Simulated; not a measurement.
# YCI: the cost of one run

Method: DFT PBE+D3(BJ), scalar-relativistic, plane waves, PAW.

## Step 1: The starting structure

The structure is monoclinic, space group C2/m (No. 12). Conventional cell: a = 7.174 Å, b = 3.866 Å, c = 26.913 Å, α = 90.00°, β = 90.00°, γ = 90.00°. I (site symmetry m) has 3 Y at 3.06 to 3.14 Å as nearest neighbours. Y (site symmetry m) has 5 C at 2.32 to 2.71 Å and 3 I at 3.06 to 3.14 Å as nearest neighbours. C (site symmetry m) is surrounded by 1 C at 1.30 Å.

Coordinates:

```
CELL_PARAMETERS angstrom
3.86600 0.00000 0.00000
-1.93300 3.58700 0.00000
0.00000 0.00000 26.91254
ATOMIC_POSITIONS crystal
I 0.87967 0.75934 0.37157
Y 0.21219 0.42438 0.44746
C 0.49680 0.99361 0.48818
C 0.65410 0.30820 0.51182
Y 0.93871 0.87743 0.55254
I 0.27123 0.54246 0.62843
```

Free-standing sheet.

## Step 2: Relaxing the sheet and its cell in the plane

The input, input.yaml:

```yaml
crystal:
  lattice:
    - [3.866, 0.0, 0.0]
    - [-1.933, 3.587, 0.0]
    - [0.0, 0.0, 26.9125370083]
  atoms:
    - { symbol: I, position: [0.87967151, 0.75934302, 0.3715740362] }
    - { symbol: "Y", position: [0.21219021, 0.42438042, 0.447455081] }
    - { symbol: C, position: [0.49680281, 0.99360562, 0.4881773893] }
    - { symbol: C, position: [0.65410045, 0.3082009, 0.5118226107] }
    - { symbol: "Y", position: [0.93871305, 0.87742611, 0.552544919] }
    - { symbol: I, position: [0.27123175, 0.54246351, 0.6284259638] }
basis:
  ecutwfc: 420.0
  fft_grid_basis: typed
kpoints:
  mp_grid: { grid: [10, 9, 1] }
hamiltonian:
  xc: pbe
  dispersion: d3bj
scf:
  occupations: { method: gaussian, width: 0.05 }
output:
  forces: true
  eigenvalues: true
  stress: true
efield:
  axis: 3
  dipole_correction: true
  ramp_width: 0.04
relax:
  adjacent_minimum: "off"
  f_tol: 0.02
  max_steps: 60
  cell: { fix: [c, alpha, beta], stress_tol: 0.05 }
```

Run with:

```console
$ dft run input.yaml --threads 1 --pin off --max-ram 2211MiB --backend cpu --events-out ev --progress --plain --runs-dir out
```

Q: Estimate wall time and peak memory on 1 thread of Intel Xeon Platinum 8488C (Sapphire Rapids), shared host.

About 5.2 min, with a peak of 0.92 GiB.
